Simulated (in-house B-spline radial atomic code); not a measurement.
# Cn²⁺: excited configurations, part 2 of 2

How much energy does it take to promote electrons of Cn²⁺ to other shells? Each configuration is solved by itself and compared with the reference.

Calculated with an in-house B-spline radial atomic code; Dirac-Coulomb Hartree-Fock. How much energy does it take to promote electrons of Cn²⁺ to other shells? Each configuration is solved by itself and compared with the reference. The steps go on from the part before.

## 5. [Rn] 5f13 6d9 6g1 7s1

Input settings:

```ini
Z = 112
electrons = 110.0
configuration = [Rn] 5f13 6d9 6g1 7s1
hamiltonian = dirac
method = hf
spin_polarised = False
nucleus = fermi
rms_radius = 6.071585889341805
mass_number = 285
atomic_mass = 285.177227
speed_of_light = 137.035999084
```

From the record:

```text
status: converged
scf [iteration, energy, orbital gradient]:
  - [1, -47312.7185734, 3.93]
  - [2, -47322.6625171, 0.318]
  - [3, -47323.2616843, 0.127]
  - [4, -47323.3387702, 0.0521]
  - [5, -47323.3495968, 0.0116]
  - [6, -47323.3505796, 0.000967]
  - [7, -47323.3505909, 0.000193]
  - [8, -47323.3505918, 6.4e-05]
  - [9, -47323.3505919, 2.79e-06]
  - [10, -47323.3505919, 1.06e-07]
energy [hartree]: {"total": -47323.3505919, "kinetic": 67452.9876672, "nuclear": -130837.817954, "coulomb": 16733.8961485, "exact_exchange": -672.416453934}
breit [hartree]: {"gaunt": 88.70874, "retardation": -8.973538, "frequency_dependence": -2.551196}
qed [hartree]: {"uehling": -30.97823, "wichmann_kroll": 1.957386}
recoil [hartree]: 0.04391192
orbitals [hartree, bohr; first row names the columns]:
  - ["name", "occ", "eps", "<r>"]
  - ["1s1/2", 2.0, -7072.4024, 0.009823]
  - ["2s1/2", 2.0, -1446.4625, 0.040267]
  - ["2p1/2", 2.0, -1407.3049, 0.031272]
  - ["2p3/2", 4.0, -1008.6936, 0.04463]
  - ["3s1/2", 2.0, -392.43447, 0.10674]
  - ["3p1/2", 2.0, -373.59927, 0.098733]
  - ["3p3/2", 4.0, -276.61451, 0.12246]
  - ["3d3/2", 4.0, -247.50475, 0.1045]
  - ["3d5/2", 6.0, -231.01957, 0.11096]
  - ["4s1/2", 2.0, -115.05813, 0.22923]
  - ["4p1/2", 2.0, -105.84855, 0.22482]
  - ["4p3/2", 4.0, -77.983573, 0.26729]
  - ["4d3/2", 4.0, -63.692018, 0.25886]
  - ["4d5/2", 6.0, -59.167123, 0.27028]
  - ["5s1/2", 2.0, -31.631053, 0.45622]
  - ["5p1/2", 2.0, -27.455115, 0.46395]
  - ["5p3/2", 4.0, -19.537514, 0.5458]
  - ["4f5/2", 6.0, -40.433949, 0.24994]
  - ["4f7/2", 8.0, -39.119967, 0.25526]
  - ["5d3/2", 4.0, -13.365143, 0.57776]
  - ["5d5/2", 6.0, -12.212794, 0.60249]
  - ["6s1/2", 2.0, -7.0882378, 0.93334]
  - ["6p1/2", 2.0, -5.5055979, 0.99232]
  - ["6p3/2", 4.0, -3.7288698, 1.2068]
  - ["5f5/2", 5.5714, -4.8299448, 0.69384]
  - ["5f7/2", 7.4286, -4.5843145, 0.70935]
  - ["6d3/2", 3.6, -1.7831113, 1.4917]
  - ["6d5/2", 5.4, -1.6385983, 1.5833]
  - ["6g7/2", 0.44444, -0.12521874, 14.614]
  - ["6g9/2", 0.55556, -0.12523436, 14.61]
  - ["7s1/2", 1.0, -1.4926513, 2.1297]
sum_r [bohr^k]: {"-1": 1169.085, "1": 68.92634, "2": 297.031}
energy_minus_base [hartree]: 3.63386233
```

Wall time 3.3 s (1 thread, shared host).

## 6. Configuration [Xe] 4f14 5d9 5f14 6s2 6p6 6d9 7s1 9p1

The settings differ from step 5 so:

```diff
@@ -2,3 +2,3 @@
 electrons = 110.0
-configuration = [Rn] 5f13 6d9 6g1 7s1
+configuration = [Xe] 4f14 5d9 5f14 6s2 6p6 6d9 7s1 9p1
 hamiltonian = dirac
```

From the record:

```text
status: converged
scf [iteration, energy, orbital gradient]:
  - [1, -47304.9238844, 3.93]
  - [2, -47314.3645085, 0.407]
  - [3, -47315.4357281, 0.133]
  - [4, -47315.5351905, 0.0529]
  - [5, -47315.5482884, 0.0116]
  - [6, -47315.5504104, 0.00481]
  - [7, -47315.5507873, 0.00205]
  - [8, -47315.5509318, 0.00069]
  - [9, -47315.5509421, 6.24e-05]
  - [10, -47315.5509421, 2.76e-05]
  - [11, -47315.5509421, 1.12e-05]
  - [12, -47315.5509421, 5.2e-06]
  - [13, -47315.5509421, 1.29e-06]
  - [14, -47315.5509421, 3.52e-07]
energy [hartree]: {"total": -47315.5509421, "kinetic": 67444.4649215, "nuclear": -130815.377704, "coulomb": 16726.8046598, "exact_exchange": -671.44281897}
breit [hartree]: {"gaunt": 88.68185, "retardation": -8.969182, "frequency_dependence": -2.550996}
qed [hartree]: {"uehling": -30.97901, "wichmann_kroll": 1.957435}
recoil [hartree]: 0.04392676
orbitals [hartree, bohr; first row names the columns]:
  - ["name", "occ", "eps", "<r>"]
  - ["1s1/2", 2.0, -7072.6096, 0.009823]
  - ["2s1/2", 2.0, -1446.6467, 0.040266]
  - ["2p1/2", 2.0, -1407.4975, 0.031272]
  - ["2p3/2", 4.0, -1008.8701, 0.044628]
  - ["3s1/2", 2.0, -392.54423, 0.10673]
  - ["3p1/2", 2.0, -373.71565, 0.098727]
  - ["3p3/2", 4.0, -276.71863, 0.12245]
  - ["3d3/2", 4.0, -247.61845, 0.1045]
  - ["3d5/2", 6.0, -231.12879, 0.11095]
  - ["4s1/2", 2.0, -115.14007, 0.22923]
  - ["4p1/2", 2.0, -105.92918, 0.22482]
  - ["4p3/2", 4.0, -78.064255, 0.26727]
  - ["4d3/2", 4.0, -63.766789, 0.25913]
  - ["4d5/2", 6.0, -59.241154, 0.27059]
  - ["5s1/2", 2.0, -31.655576, 0.45583]
  - ["5p1/2", 2.0, -27.463966, 0.46349]
  - ["5p3/2", 4.0, -19.525804, 0.54529]
  - ["4f5/2", 6.0, -40.519522, 0.24963]
  - ["4f7/2", 8.0, -39.205189, 0.25494]
  - ["5d3/2", 3.6, -12.945853, 0.56569]
  - ["5d5/2", 5.4, -11.84195, 0.59174]
  - ["5f5/2", 6.0, -4.8148233, 0.69262]
  - ["5f7/2", 8.0, -4.5666055, 0.70804]
  - ["6s1/2", 2.0, -7.0708227, 0.93213]
  - ["6p1/2", 2.0, -5.4862109, 0.99083]
  - ["6p3/2", 4.0, -3.7024861, 1.205]
  - ["6d3/2", 3.6, -2.2259055, 1.4998]
  - ["6d5/2", 5.4, -2.0306278, 1.5903]
  - ["7s1/2", 1.0, -1.4619574, 2.1305]
  - ["9p1/2", 0.33333, -0.22646104, 9.7736]
  - ["9p3/2", 0.66667, -0.20461661, 10.823]
sum_r [bohr^k]: {"-1": 1168.885, "1": 64.82823, "2": 178.9321}
energy_minus_base [hartree]: 11.4335121
```

It took 3.2 s on 1 thread, shared host.

## 7. [Rn] 5f14 6d8 7s1 10s1

The settings differ from step 6 so:

```diff
@@ -2,3 +2,3 @@
 electrons = 110.0
-configuration = [Xe] 4f14 5d9 5f14 6s2 6p6 6d9 7s1 9p1
+configuration = [Rn] 5f14 6d8 7s1 10s1
 hamiltonian = dirac
```

From the record:

```text
status: converged
scf [iteration, energy, orbital gradient]:
  - [1, -47316.0535367, 3.93]
  - [2, -47325.3690318, 0.34]
  - [3, -47325.8708554, 0.126]
  - [4, -47325.9332272, 0.0515]
  - [5, -47325.9422973, 0.0109]
  - [6, -47325.9430787, 0.000972]
  - [7, -47325.9430871, 0.00013]
  - [8, -47325.9430873, 3.16e-05]
  - [9, -47325.9430873, 1.38e-05]
  - [10, -47325.9430873, 2.26e-06]
  - [11, -47325.9430873, 4.51e-07]
energy [hartree]: {"total": -47325.9430873, "kinetic": 67453.9430587, "nuclear": -130875.038311, "coulomb": 16768.6207503, "exact_exchange": -673.468584924}
breit [hartree]: {"gaunt": 88.69792, "retardation": -8.971784, "frequency_dependence": -2.55067}
qed [hartree]: {"uehling": -30.97745, "wichmann_kroll": 1.957336}
recoil [hartree]: 0.04390693
orbitals [hartree, bohr; first row names the columns]:
  - ["name", "occ", "eps", "<r>"]
  - ["1s1/2", 2.0, -7072.0622, 0.009823]
  - ["2s1/2", 2.0, -1446.1003, 0.040267]
  - ["2p1/2", 2.0, -1406.9488, 0.031272]
  - ["2p3/2", 4.0, -1008.3275, 0.044629]
  - ["3s1/2", 2.0, -392.04046, 0.10674]
  - ["3p1/2", 2.0, -373.20819, 0.098731]
  - ["3p3/2", 4.0, -276.22061, 0.12246]
  - ["3d3/2", 4.0, -247.11445, 0.1045]
  - ["3d5/2", 6.0, -230.62752, 0.11096]
  - ["4s1/2", 2.0, -114.67182, 0.22925]
  - ["4p1/2", 2.0, -105.46221, 0.22484]
  - ["4p3/2", 4.0, -77.603237, 0.26732]
  - ["4d3/2", 4.0, -63.310579, 0.25891]
  - ["4d5/2", 6.0, -58.786943, 0.27034]
  - ["5s1/2", 2.0, -31.279272, 0.45668]
  - ["5p1/2", 2.0, -27.10927, 0.46456]
  - ["5p3/2", 4.0, -19.220666, 0.54704]
  - ["4f5/2", 6.0, -40.055111, 0.24976]
  - ["4f7/2", 8.0, -38.741425, 0.25507]
  - ["5d3/2", 4.0, -13.073493, 0.57984]
  - ["5d5/2", 6.0, -11.929417, 0.60493]
  - ["6s1/2", 2.0, -6.8906203, 0.93976]
  - ["6p1/2", 2.0, -5.3190275, 1.0005]
  - ["6p3/2", 4.0, -3.5864224, 1.2213]
  - ["5f5/2", 6.0, -4.554415, 0.70124]
  - ["5f7/2", 8.0, -4.3131078, 0.71758]
  - ["6d3/2", 3.2, -1.7040542, 1.5244]
  - ["6d5/2", 4.8, -1.5713289, 1.618]
  - ["7s1/2", 1.0, -1.4541455, 2.1696]
  - ["10s1/2", 1.0, -0.17278222, 13.352]
sum_r [bohr^k]: {"-1": 1169.418, "1": 67.35902, "2": 254.2895}
energy_minus_base [hartree]: 1.0413669
```

Wall time 2.6 s (1 thread, shared host).

## 8. All configurations in order

What follows sums up all 2 parts.

| net move | configuration | energy above the reference (eV) | largest <r> (bohr) |
| --- | --- | --- | --- |
| 6d → 10s | [Rn] 5f14 6d8 7s1 10s1 | 28.337 | 13.4 |
| 6d → 11p | [Rn] 5f14 6d8 7s1 11p1 | 30.185 | 22.4 |
| 6p → 5g | [Xe] 4f14 5d10 5f14 5g1 6s2 6p5 6d9 7s1 | 95.285 | 9.13 |
| 5f → 6g | [Rn] 5f13 6d9 6g1 7s1 | 98.882 | 14.6 |
| 5f → 11g | [Rn] 5f13 6d9 7s1 11g1 | 101.28 | 57.0 |
| 5d → 9p | [Xe] 4f14 5d9 5f14 6s2 6p6 6d9 7s1 9p1 | 311.12 | 10.8 |

Quantum defects of the promoted electron, δ = n − ζ/√(−2ε) with ζ = 3 and ε its orbital energy in hartree:

| promotion | δ |
| --- | --- |
| 6d → 10s | 4.897 |
| 6d → 11p | 4.355 |
| 5f → 11g | 0.010 |
| 5d → 9p | 4.392 |

**Reading.** The energies run from 28.337 eV (6d → 10s) to 311.12 eV (5d → 9p). Koopmans' estimate of the ionisation threshold is 31.347 eV; 4 configurations exceed it by over 2 % and could autoionise. Of those tabulated, the defect is largest for 10s (4.90) and least for 11g (0.01): low angular momentum penetrates the core, high angular momentum stays outside it. Two partly filled shells share a symmetry and can mix in the average, which may lower the energy, for: 6d → 10s; 5d → 9p. These are averages over configurations, without correlation, not spectroscopic levels.
